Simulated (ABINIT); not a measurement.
# PPd2 (P6/mmm) in ABINIT: optical spectrum with PBEsol

Aim: the optical spectrum of PPd2 with PBEsol.

All numbers are computed with ABINIT 10.8.3 (patched build); they aren't measurements. Logs are shortened: lines on timing, memory, paths and dates and some standing lists are left out, and cuts for length are marked. The log counts tension as positive stress, the text compression.

### 1 The crystal as given

It takes space group P6/mmm (No. 191, hexagonal). The conventional cell has a = 3.789 Å, b = 3.789 Å, c = 3.898 Å, α = 90.00°, β = 90.00°, γ = 120.00°. P (site symmetry 6/mmm) has 6 Pd at 2.19 Å as nearest neighbours. Pd (site symmetry -6m2) has 3 Pd at 2.19 Å and 3 P at 2.19 Å as nearest neighbours.

The cell was built by a generator and needn't be a form met in nature.

### 2 Optical spectrum, PBEsol

run.abi

```
ndtset 3

pp_dirpath "./"
pseudos "P.upf, Pd.upf"

acell 3.78878139 3.7887813898 3.898271 Angstrom
rprim
     1.0000000000     0.0000000000     0.0000000000
    -0.5000000013     0.8660254030     0.0000000000
     0.0000000000     0.0000000000     1.0000000000
ntypat 2
znucl 15 46
natom 3
typat 1 2 2
xred
            0.0            0.0            0.0
            1/3            2/3            0.0
            2/3            1/3            0.0

ecut 1006.821291 eV

ngkpt 8 8 8
nshiftk 1
shiftk 0.0 0.0 0.5
istwfk *1

ixc -116133

occopt 3
tsmear 0.05 eV

nstep 80

iomode 3
prteig 0
prtebands 0

nband1 25
tolvrs1 1.0e-12
prtden1 1
prtwf1 0
kptopt1 1

iscf2 -3
getden2 1
nband2 36
nbdbuf2 4
tolwfr2 1.0e-12
nstep2 120
prtden2 0
kptopt2 1

optdriver3 8
wfk_task3 "wfk_optics_fullbz"
getwfk3 2
nband3 32
kptopt3 1
prtevk3 1
inclvkb3 2
```

optic.abi

```
&FILES
 ddkfile_1 = 'runo_DS3_1_EVK.nc',
 ddkfile_2 = 'runo_DS3_2_EVK.nc',
 ddkfile_3 = 'runo_DS3_3_EVK.nc',
 wfkfile = 'runo_DS3_WFK.nc'
/
&PARAMETERS
 broadening = 0.005512,
 domega = 0.002,
 maxomega = 0.8,
 scissor = 0.000000,
 tolerance = 0.002
/
&COMPUTATIONS
 num_lin_comp = 2,
 lin_comp = 11,33,
 num_nonlin_comp = 0
/
```

Potentials or basis: PseudoDojo NC SR PBEsol v0.4.1 standard.

The run is started by

```sh
abinit run.abi > log 2>&1
optic optic.abi > optic.log 2>&1
```

run.abo:

```text
.Version 10.8.3 of ABINIT
 DATASET    1 : space group P6/m m m (#191); Bravais hP (primitive hexag.)
================================================================================
 Values of the parameters that define the memory need for DATASET  1.
     intxc =       0    ionmov =       0      iscf =       7    lmnmax =       6
     lnmax =       6     mgfft =      45  mpssoang =       3    mqgrid =    3001
     natom =       3  nloc_mem =       1    nspden =       1   nspinor =       1
    nsppol =       1      nsym =      24    n1xccc =    2501    ntypat =       2
    occopt =       3   xclevel =       2
       mpw =        3548          nfft =       72000          nkpt =          40
================================================================================
================================================================================
[... 13 lines left out ...]
 DATASET    3 : space group P6/m m m (#191); Bravais hP (primitive hexag.)
================================================================================
 Values of the parameters that define the memory need for DATASET  3.
     intxc =       0    ionmov =       0      iscf =       7    lmnmax =       6
     lnmax =       6     mgfft =      45  mpssoang =       3    mqgrid =    3001
     natom =       3  nloc_mem =       1    nspden =       1   nspinor =       1
    nsppol =       1      nsym =      24    n1xccc =    2501    ntypat =       2
    occopt =       3   xclevel =       2
       mpw =        3548          nfft =       72000          nkpt =          40
================================================================================
================================================================================

--------------------------------------------------------------------------------
------------- Echo of variables that govern the present computation ------------
--------------------------------------------------------------------------------
 -outvars: echo values of preprocessed input variables --------
            acell      7.1597591780E+00  7.1597591777E+00  7.3666645546E+00 Bohr
              amu      3.09737620E+01  1.06420000E+02
             ecut      3.70000000E+01 Hartree
           getden1          0
           getden2          1
           getden3          0
           getwfk1          0
           getwfk2          0
           getwfk3          2
             iscf1          7
             iscf2         -3
             iscf3          7
              ixc     -116133
           jdtset        1    2    3
         kptrlatt        8    0    0      0    8    0      0    0    8
          kptrlen      5.72780734E+01
            natom           3
            nband1         25
            nband2         36
            nband3         32
           nbdbuf1          0
           nbdbuf2          4
           nbdbuf3          0
           ndtset           3
            ngfft          40      40      45
             nkpt          40
            nstep1         80
            nstep2        120
            nstep3         80
             nsym          24
           ntypat           2
           occopt           3
        optdriver1          0
        optdriver2          0
        optdriver3          8
           prtden1          1
           prtden2          0
           prtden3          1
        prtebands           0
           prteig           0
           prtevk1          0
           prtevk2          0
           prtevk3          1
            prtwf1          0
            prtwf2          1
            prtwf3          1
            rprim      1.0000000000E+00  0.0000000000E+00  0.0000000000E+00
                      -5.0000000130E-01  8.6602540300E-01  0.0000000000E+00
                       0.0000000000E+00  0.0000000000E+00  1.0000000000E+00
           shiftk      0.00000000E+00  0.00000000E+00  5.00000000E-01
          spgroup         191
           tolvrs1     1.00000000E-12
           tolvrs2     0.00000000E+00
           tolvrs3     0.00000000E+00
           tolwfr1     0.00000000E+00
           tolwfr2     1.00000000E-12
           tolwfr3     0.00000000E+00
           tsmear      1.83746611E-03 Hartree
            typat      1  2  2
         wfk_task1          0
         wfk_task2          0
         wfk_task3          7
           xangst      0.0000000000E+00  0.0000000000E+00  0.0000000000E+00
                      -3.2169436991E-09  2.1874539533E+00  0.0000000000E+00
                       1.8943906934E+00  1.0937269767E+00  0.0000000000E+00
            xcart      0.0000000000E+00  0.0000000000E+00  0.0000000000E+00
                      -6.0791425538E-09  4.1336888848E+00  0.0000000000E+00
                       3.5798795860E+00  2.0668444424E+00  0.0000000000E+00
             xred      0.0000000000E+00  0.0000000000E+00  0.0000000000E+00
                       3.3333333333E-01  6.6666666667E-01  0.0000000000E+00
                       6.6666666667E-01  3.3333333333E-01  0.0000000000E+00
            znucl       15.00000   46.00000

================================================================================

 chkinp: Checking input parameters for consistency, jdtset=   1.

[... 202 lines left out ...]

================================================================================

--- !BeginCycle
iteration_state: {dtset: 2, }
solver: {iscf: -3, nstep: 120, nline: 4, wfoptalg: 0, }
tolerances: {tolwfr: 1.00E-12, }
...

     iter   Etot(hartree)      deltaE(h)  residm     vres2
 Non-SCF case, kpt    1 (  0.00000  0.00000  0.06250), residuals and eigenvalues=
  4.98E-13  6.03E-13  6.90E-13  4.52E-13  2.64E-13  6.84E-13  4.81E-13  5.31E-13
  1.28E-13  6.29E-13  4.76E-13  1.74E-13  9.63E-13  7.67E-13  9.69E-13  4.47E-13
  3.74E-13  9.36E-13  9.12E-13  7.72E-13  2.19E-13  2.08E-13  3.07E-13  1.85E-13
  9.85E-13  6.68E-13  2.07E-13  2.77E-13  5.29E-13  9.67E-13  6.15E-13  8.38E-13
  8.00E-13  2.07E-13  2.08E-10  1.97E-09
 -2.7736E+00 -2.7564E+00 -1.5467E+00 -1.5467E+00 -1.4990E+00 -1.4982E+00
 -1.4982E+00 -1.4858E+00 -1.3974E-01  6.8779E-02  6.8779E-02  1.7794E-01
  1.8481E-01  1.8481E-01  1.9066E-01  1.9066E-01  2.8580E-01  2.8603E-01
  2.8603E-01  3.1252E-01  4.7078E-01  6.0224E-01  6.0224E-01  6.0349E-01
  6.0349E-01  6.3263E-01  7.6358E-01  8.0432E-01  8.0432E-01  8.4716E-01
  9.4065E-01  9.4065E-01  9.5263E-01  9.5263E-01  1.0428E+00  1.0767E+00
 prteigrs : prtvol=0 or 1, do not print more k-points.

--- !ResultsGS
iteration_state: {dtset: 2, }
comment   : Summary of ground state results
lattice_vectors:
- [  7.1597592,   0.0000000,   0.0000000, ]
- [ -3.5798796,   6.2005333,   0.0000000, ]
- [  0.0000000,   0.0000000,   7.3666646, ]
lattice_lengths: [   7.15976,    7.15976,    7.36666, ]
lattice_angles: [ 90.000,  90.000, 120.000, ] # degrees, (23, 13, 12)
lattice_volume:   3.2703810E+02
convergence: {deltae:  0.000E+00, res2:  0.000E+00, residm:  9.984E-13, diffor:  0.000E+00, }
etotal    :  -2.76438504E+02
entropy   :   0.00000000E+00
fermie    :   3.76621413E-01
cartesian_stress_tensor: null
pressure_GPa: null
xred      :
- [  0.0000E+00,   0.0000E+00,   0.0000E+00,  P]
- [  3.3333E-01,   6.6667E-01,   0.0000E+00, Pd]
- [  6.6667E-01,   3.3333E-01,   0.0000E+00, Pd]
cartesian_forces: null
force_length_stats: {min: null, max: null, mean: null, }
...

 Integrated electronic density in atomic spheres:
 ------------------------------------------------
 Atom  Sphere_radius  Integrated_density
    1        2.00000          3.11965390
    2        2.00000         15.63752394
    3        2.00000         15.63752394
================================================================================

 ----iterations are completed or convergence reached----

 Mean square residual over all n,k,spin=   49.990E-14; max=  99.838E-14
 reduced coordinates (array xred) for    3 atoms
       0.000000000000      0.000000000000      0.000000000000
       0.333333333333      0.666666666667      0.000000000000
       0.666666666667      0.333333333333      0.000000000000

 cartesian coordinates (angstrom) at end:
    1      0.00000000000000     0.00000000000000     0.00000000000000
    2     -0.00000000321694     2.18745395332030     0.00000000000000
    3      1.89439069339153     1.09372697666015     0.00000000000000
 length scales=  7.159759178036  7.159759177658  7.366664554569 bohr
              =  3.788781390000  3.788781389800  3.898271000000 angstroms
 Eigenvalues (hartree) for nkpt=  40  k points:
 kpt#   1, nband= 36, wtk=  0.00391, kpt=  0.0000  0.0000  0.0625 (reduced coord)
  -2.77358   -2.75643   -1.54668   -1.54668   -1.49895   -1.49821   -1.49821   -1.48579
  -0.13974    0.06878    0.06878    0.17794    0.18481    0.18481    0.19066    0.19066
   0.28580    0.28603    0.28603    0.31252    0.47078    0.60224    0.60224    0.60349
   0.60349    0.63263    0.76358    0.80432    0.80432    0.84716    0.94065    0.94065
   0.95263    0.95263    1.04277    1.07675
      occupation numbers for kpt#   1
   2.00000    2.00000    2.00000    2.00000    2.00000    2.00000    2.00000    2.00000
   2.00000    2.00000    2.00000    2.00000    2.00000    2.00000    2.00000    2.00000
   2.00000    2.00000    2.00000    2.00000    0.00000    0.00000    0.00000    0.00000
   0.00000    0.00000    0.00000    0.00000    0.00000    0.00000    0.00000    0.00000
   0.00000    0.00000    0.00000    0.00000
 prteigrs : prtvol=0 or 1, do not print more k-points.

--- !EnergyTerms
iteration_state     : {dtset: 2, }
comment             : Components of total free energy in Hartree
kinetic             :  9.49102043840631E+01
hartree             :  9.32026116047668E+01
xc                  : -4.34886805443980E+01
Ewald energy        : -1.60451954874758E+02
psp_core            :  7.47911133681608E+00
local_psp           : -2.71470896251586E+02
non_local_psp       :  3.38193888227613E+00
internal            : -2.76437665462820E+02
'-kT*entropy'       : -8.38233827953559E-04
total_energy        : -2.76438503696648E+02
...

--- !EnergyTermsDC
iteration_state     : {dtset: 2, }
comment             : '"Double-counting" decomposition of free energy'
band_energy         : -2.45473421765757E+01
Ewald energy        : -1.60451954874758E+02
psp_core            :  7.47911133681608E+00
xc_dc               : -9.89174797210760E+01
internal            : -2.76437665435594E+02
'-kT*entropy'       : -8.38233827953559E-04
total_energy_dc     : -2.76438503669422E+02
...

================================================================================
== DATASET  3 ==================================================================

--- !DatasetInfo
iteration_state: {dtset: 3, }
dimensions: {natom: 3, nkpt: 40, mband: 32, nsppol: 1, nspinor: 1, nspden: 1, mpw: 3548, }
cutoff_energies: {ecut:  37.0, pawecutdg:  -1.0, }
electrons: {nelect:   4.10000000E+01, charge:   0.00000000E+00, occopt:   3.00000000E+00, tsmear:   1.83746611E-03, }
meta: {optdriver: 8, wfk_task: 7, }
...

 mkfilename : getwfk/=0, take file _WFK from output of DATASET   2.

--------------------------------------------------------------------------------

 Computation of velocity matrix elements (DDK)

 Parameters extracted from the Abinit header:
    ecut:     37.0
    nkpt:    512
    mband:   36
    nsppol:  1
    nspinor: 1
    useylm:  0
    inclvkb: 2
    bmin: 1, bmax: 36
    Computing diagonal and off-diagonal matrix elements
    Between band index bmin: 1, bmax: 36

== END DATASET(S) ==============================================================
================================================================================

 -outvars: echo values of variables after computation  --------
            acell      7.1597591780E+00  7.1597591777E+00  7.3666645546E+00 Bohr
           etotal1    -2.7643850367E+02
           etotal2    -2.7643850367E+02
           etotal3     0.0000000000E+00
            fcart1    -2.5673756523E-26 -1.4822750292E-26 -0.0000000000E+00
                       1.6687941740E-25  7.4113753724E-27 -0.0000000000E+00
                      -1.4120566088E-25  7.4113749193E-27 -0.0000000000E+00
            fcart3     0.0000000000E+00  0.0000000000E+00  0.0000000000E+00
                       0.0000000000E+00  0.0000000000E+00  0.0000000000E+00
                       0.0000000000E+00  0.0000000000E+00  0.0000000000E+00
            rprim      1.0000000000E+00  0.0000000000E+00  0.0000000000E+00
                      -5.0000000130E-01  8.6602540300E-01  0.0000000000E+00
                       0.0000000000E+00  0.0000000000E+00  1.0000000000E+00
           strten1    -4.6578535496E-03 -4.6578535147E-03  6.9385279559E-05
                       0.0000000000E+00  0.0000000000E+00  2.6782279949E-11
           strten3     0.0000000000E+00  0.0000000000E+00  0.0000000000E+00
                       0.0000000000E+00  0.0000000000E+00  0.0000000000E+00
           xangst      0.0000000000E+00  0.0000000000E+00  0.0000000000E+00
                      -3.2169436991E-09  2.1874539533E+00  0.0000000000E+00
                       1.8943906934E+00  1.0937269767E+00  0.0000000000E+00
             xred      0.0000000000E+00  0.0000000000E+00  0.0000000000E+00
                       3.3333333333E-01  6.6666666667E-01  0.0000000000E+00
                       6.6666666667E-01  3.3333333333E-01  0.0000000000E+00
 Calculation completed.
```

Run time: 5.5 min. Hardware: 1 thread of Arm Neoverse V2, shared host; peak memory 1.1 GiB.

What came out:

| Quantity | Value |
| --- | --- |
| Free energy | -7522.2749 eV |
| Pressure | 90.7 GPa |

Dielectric function (mean over the directions given):
| energy (eV) | real part | imaginary part |
| --- | --- | --- |
| 0.33 | 17.81 | 3.11 |
| 1.31 | -0.32 | 8.41 |
| 2.29 | 5.14 | 4.72 |
| 3.37 | 5.07 | 3.05 |
| 4.35 | 7.31 | 5.43 |
| 5.44 | 2.06 | 3.87 |
| 6.42 | 0.32 | 5.54 |
| 7.51 | 0.65 | 4.40 |
| 8.49 | 1.53 | 3.49 |
| 9.58 | 1.23 | 3.49 |
| 10.56 | 0.53 | 3.02 |
| 11.65 | 1.09 | 2.56 |
| 12.63 | 0.98 | 2.73 |
| 13.71 | 0.51 | 3.24 |
| 14.69 | -0.59 | 2.57 |
| 15.78 | -0.47 | 1.73 |
| 16.76 | -0.24 | 1.41 |
| 17.85 | -0.04 | 1.16 |
| 18.83 | 0.01 | 1.02 |
| 19.92 | -0.01 | 1.26 |

Caveat: the intraband (Drude) term is left out; the pressure on the cell as given is tens of GPa; spectra need much finer meshes, so this one isn't converged; independent-particle spectra lack excitons; this functional lacks dispersion, which binds the layers, so the pressure and a relaxed spacing across them are unreliable.
